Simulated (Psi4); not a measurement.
# WCl4O (SMILES O=[W](Cl)(Cl)(Cl)Cl) at TPSSh/def2-SVP (core potential)

Aim: the energy change on altering one bond length of WCl4O at TPSSh/def2-SVP (core potential), from 2 runs. 

Program for the calculation: Psi4 1.11.

2 further runs of the same task are left out: 2 set aside as unsound or not needed.

**1. Starting point**

The species is WCl4O (6 atoms), meant as a singlet with charge 0. As SMILES, `O=[W](Cl)(Cl)(Cl)Cl`. The coordinates come from a PBE0-D4/def2-TZVP relaxation.

Bond lengths: O1–W2 1.668 Å, W2–Cl3 2.287 Å, W2–Cl4 2.287 Å, W2–Cl5 2.287 Å, W2–Cl6 2.287 Å. Angles: O1–W2–Cl3 104.0°, O1–W2–Cl4 103.9°, O1–W2–Cl5 103.9°, O1–W2–Cl6 103.9°, Cl3–W2–Cl4 152.1°, Cl3–W2–Cl5 86.7°, Cl3–W2–Cl6 86.7°, Cl4–W2–Cl5 86.7°, Cl4–W2–Cl6 86.7°, Cl5–W2–Cl6 152.1°.

**2. Energy and forces at TPSSh/def2-SVP (core potential)**

Contents of cl4ow.json:

```json
{
  "schema_name": "qcschema_input",
  "schema_version": 1,
  "molecule": {
    "schema_name": "qcschema_molecule",
    "schema_version": 2,
    "symbols": ["O", "W", "Cl", "Cl", "Cl", "Cl"],
    "geometry": [-0.01899175, -3.301635, 0.35245282, -0.00096376, -0.16831791, 0.0179713, 3.61935465, 1.07321326, 2.02633443, -3.6093958, 0.66234901, -2.21160318, 2.13384095, 0.47139218, -3.68543837, -2.12386319, 1.26301735, 3.50028301],
    "molecular_charge": 0,
    "molecular_multiplicity": 1,
    "fix_symmetry": "c1"
  },
  "driver": "gradient",
  "model": {
    "method": "tpssh",
    "basis": "def2-SVP"
  },
  "keywords": {
    "reference": "rks",
    "puream": true,
    "e_convergence": 1e-09,
    "d_convergence": 1e-08,
    "scf_type": "pk",
    "dft_radial_points": 99,
    "dft_spherical_points": 590
  }
}
```

Started as:

```
$ psi4 --qcschema cl4ow.json -n 1 --memory 2200MB
```

stdout:

```text
[...]
    !!!  WARNING: ECP capability is in beta. Please check occupations closely.  !!!
[...]
  Running in c1 symmetry.
[...]
  Nuclear repulsion =  611.276188651592065
[...]
  Multiplicity = 1
[...]
  Nalpha       = 45
  Nbeta        = 45
[...]
    Number of basis functions: 118
[...]
   @RKS iter   1: -1982.03940497090616    6.88300e-02   1.05986e-02 DIIS/ADIIS
[...]
   @RKS iter  14: -1982.78014928000653   -1.59162e-11   8.47590e-09 DIIS
[...]
    Orbital Energies [Eh]
    ---------------------
    Doubly Occupied:
       1A   -101.384718     2A   -101.384704     3A   -101.384690
       4A   -101.384685     5A    -19.157366     6A     -9.412013
       7A     -9.412004     8A     -9.412001     9A     -9.411998
      10A     -7.163577    11A     -7.163554    12A     -7.163548
      13A     -7.163542    14A     -7.159200    15A     -7.159187
      16A     -7.159182    17A     -7.159178    18A     -7.159024
      19A     -7.159020    20A     -7.159018    21A     -7.159015
      22A     -3.091584    23A     -1.761706    24A     -1.745027
      25A     -1.745027    26A     -0.959606    27A     -0.842199
      28A     -0.819004    29A     -0.814846    30A     -0.814838
      31A     -0.460821    32A     -0.458628    33A     -0.458627
      34A     -0.446311    35A     -0.441966    36A     -0.429092
[...]
  @RKS Final Energy: -1982.78014928000653
   => Energetics <=
    Nuclear Repulsion Energy =            611.2761886515920651
    One-Electron Energy =               -3975.2979521903089335
    Two-Electron Energy =                1497.9380793037325930
    DFT Exchange-Correlation Energy =    -116.6964650450220660
    Empirical Dispersion Energy =           0.0000000000000000
    VV10 Nonlocal Energy =                  0.0000000000000000
    Total Energy =                      -1982.7801492800065262
[...]
 Multipole Moments:
 ------------------------------------------------------------------------------------
     Multipole            Electronic (a.u.)      Nuclear  (a.u.)        Total (a.u.)
 ------------------------------------------------------------------------------------
 L = 1.  Multiply by 2.5417464519 to convert [e a0] to [Debye]
 Dipole X            :         -0.1149323            0.1162615            0.0013292
 Dipole Y            :        -20.0446934           20.2699372            0.2252438
 Dipole Z            :          2.1399166           -2.1639560           -0.0240394
 Magnitude           :                                                    0.2265269
[...]
  -Total Gradient:
     Atom            X                  Y                   Z
    ------   -----------------  -----------------  -----------------
       1        0.000121559248     0.021189223265    -0.002262861344
       2       -0.000076121404    -0.013783323265     0.001472813876
       3       -0.008603828146    -0.002333229409    -0.004838237691
       4        0.008579665601    -0.001356933403     0.005231091714
       5       -0.005068005776    -0.000904217097     0.008736533293
       6        0.005046868997    -0.002784988598    -0.008342165216
[...]
```

The result, in JSON:

```text
{
 "driver": "gradient",
 "model": {
  "method": "tpssh",
  "basis": "def2-SVP"
 },
 "success": true,
 "return_result": [0.00012155924846493768, 0.021189223265354162, -0.0022628613437162687, -7.612140382008518e-05, -0.013783323265382452, 0.0014728138755043425, -0.008603828145619219, -0.002333229409404322, -0.004838237690779873, 0.008579665601025743, -0.0013569334033637671, 0.005231091713800151, -0.005068005776463991, -0.0009042170967140557, 0.008736533292839022, 0.005046868997186121, -0.00278498859812059, -0.008342165215650788],
 "properties": {
  "calcinfo_nbasis": 118,
  "calcinfo_nmo": 118,
  "calcinfo_nalpha": 45,
  "calcinfo_nbeta": 45,
  "calcinfo_natom": 6,
  "nuclear_repulsion_energy": 611.2761886515921,
  "return_energy": -1982.7801492800065,
  "return_gradient": [0.00012155924846493768, 0.021189223265354162, -0.0022628613437162687, -7.612140382008518e-05, -0.013783323265382452, 0.0014728138755043425, -0.008603828145619219, -0.002333229409404322, -0.004838237690779873, 0.008579665601025743, -0.0013569334033637671, 0.005231091713800151, -0.005068005776463991, -0.0009042170967140557, 0.008736533292839022, 0.005046868997186121, -0.00278498859812059, -0.008342165215650788],
  "scf_one_electron_energy": -3975.297952190309,
  "scf_two_electron_energy": 1497.9380793037326,
  "scf_xc_energy": -116.69646504502207,
  "scf_dipole_moment": [0.0013291993145223557, 0.22524384485008397, -0.024039376765156995],
  "scf_total_energy": -1982.7801492800065,
  "scf_total_gradient": [0.00012155924846493768, 0.021189223265354162, -0.0022628613437162687, -7.612140382008518e-05, -0.013783323265382452, 0.0014728138755043425, -0.008603828145619219, -0.002333229409404322, -0.004838237690779873, 0.008579665601025743, -0.0013569334033637671, 0.005231091713800151, -0.005068005776463991, -0.0009042170967140557, 0.008736533292839022, 0.005046868997186121, -0.00278498859812059, -0.008342165215650788],
  "scf_iterations": 14
 }
}
```

Run time: 65 s. Hardware: 1 thread of AMD EPYC 7R43 (Zen 3), shared host; peak memory 0.69 GiB.

**3. The distorted shape**

Contents of job.py:

```python
import psi4

psi4.set_memory('2200 MB')
psi4.set_num_threads(1)
psi4.core.set_output_file('cl4ow.out', False)

geom = psi4.geometry("""
O     -0.011481    -1.995905     0.213065
W     -0.000510    -0.089070     0.009510
Cl     1.915280     0.567920     1.072290
Cl    -1.910010     0.350500    -1.170330
Cl     1.129180     0.249450    -1.950250
Cl    -1.123900     0.668360     1.852270
symmetry c1
no_reorient
no_com
""")

psi4.set_options({
    'basis': 'def2-SVP',
    'reference': 'rks',
    'puream': True,
    'e_convergence': 1e-09,
    'd_convergence': 1e-08,
    'scf_type': 'pk',
    'dft_radial_points': 99,
    'dft_spherical_points': 590,
})

e, wfn = psi4.gradient("tpssh", return_wfn=True)
psi4.oeprop(wfn, "QUADRUPOLE", "LOWDIN_CHARGES", "WIBERG_LOWDIN_INDICES")
print('gradient / Eh bohr^-1')
print(e.np.round(6))
print(f'energy = {wfn.energy():.10f} Eh')
```

Started as:

```
$ python job.py
```

cl4ow.out, shortened:

```text
[...]
  Running in c1 symmetry.
[...]
  Nuclear repulsion =  601.623361978275398
[...]
  Multiplicity = 1
[...]
  Nalpha       = 45
  Nbeta        = 45
[...]
    Number of basis functions: 118
[...]
   @RKS iter   1: -1981.74847130059970    2.89624e-01   1.16328e-02 ADIIS/DIIS
[...]
   @RKS iter  16: -1982.74068869669100   -2.27374e-13   3.26905e-09 DIIS
[...]
  @RKS Final Energy: -1982.74068869669100
   => Energetics <=
    Nuclear Repulsion Energy =            601.6233619782753976
    One-Electron Energy =               -3955.9318081406645433
    Two-Electron Energy =                1488.1323526900239358
    DFT Exchange-Correlation Energy =    -116.5645952243254726
    Empirical Dispersion Energy =           0.0000000000000000
    VV10 Nonlocal Energy =                  0.0000000000000000
    Total Energy =                      -1982.7406886966909951
[...]
  -Total Gradient:
     Atom            X                  Y                   Z
    ------   -----------------  -----------------  -----------------
       1       -0.000845282950    -0.146870988945     0.015677870997
       2        0.000888419448     0.153867311279    -0.016424071096
       3       -0.004182367160    -0.001987774259    -0.002256510147
       4        0.004159228230    -0.001513901811     0.002629212830
       5       -0.002463944117    -0.001293831802     0.004332396568
       6        0.002443900103    -0.002206570888    -0.003958275095
[...]
 Multipole Moments:
 ------------------------------------------------------------------------------------
     Multipole            Electronic (a.u.)      Nuclear  (a.u.)        Total (a.u.)
 ------------------------------------------------------------------------------------
 L = 1.  Multiply by 2.5417464519 to convert [e a0] to [Debye]
 Dipole X            :         -0.1479441            0.1518622            0.0039181
 Dipole Y            :        -25.7833832           26.4593594            0.6759762
 Dipole Z            :          2.7523766           -2.8245358           -0.0721593
 Magnitude           :                                                    0.6798280
 L = 2.  Multiply by 1.3450342976 to convert [e a0^2] to [Debye ang]
 Quadrupole XX       :       -657.6606040          598.2599276          -59.4006764
 Quadrupole XY       :          2.4416148           -2.4530692           -0.0114544
[...]
```

The script printed:

```text
gradient / Eh bohr^-1
[[-0.000845 -0.146871  0.015678]
 [ 0.000888  0.153867 -0.016424]
 [-0.004182 -0.001988 -0.002257]
 [ 0.004159 -0.001514  0.002629]
 [-0.002464 -0.001294  0.004332]
 [ 0.002444 -0.002207 -0.003958]]
energy = -1982.7406886967 Eh
```

Run time: 67 s. Hardware: 1 thread of AMD EPYC 7R43 (Zen 3), shared host; peak memory 0.69 GiB.

**4. Summary of results**

Level: TPSSh/def2-SVP (core potential).

| quantity | value |
| --- | --- |
| first shape: total energy | -1982.78015 Eh |
| first shape: dipole moment | 0.58 D |
| first shape: HOMO energy | -8.32 eV |
| first shape: LUMO energy | -5.40 eV |
| first shape: HOMO–LUMO gap | 2.92 eV |
| first shape: largest force on an atom | 1.096 eV/Å |
| distorted shape: total energy | -1982.74069 Eh |
| distorted shape: dipole moment | 1.73 D |
| distorted shape: HOMO energy | -8.51 eV |
| distorted shape: LUMO energy | -5.55 eV |
| distorted shape: HOMO–LUMO gap | 2.96 eV |
| distorted shape: largest force on an atom | 7.957 eV/Å |
| energy change with the O1–W2 bond stretched from 1.668 to 1.918 Å | 1.074 eV |

**Reading.** With the O1–W2 bond stretched from 1.668 to 1.918 Å the energy rises by 1.07 eV (25 kcal/mol). The first shape isn't relaxed at this level, so the change isn't measured from a minimum. The largest force (first shape) is 1.10 eV/Å: the shape isn't a stationary point for this species at this level.
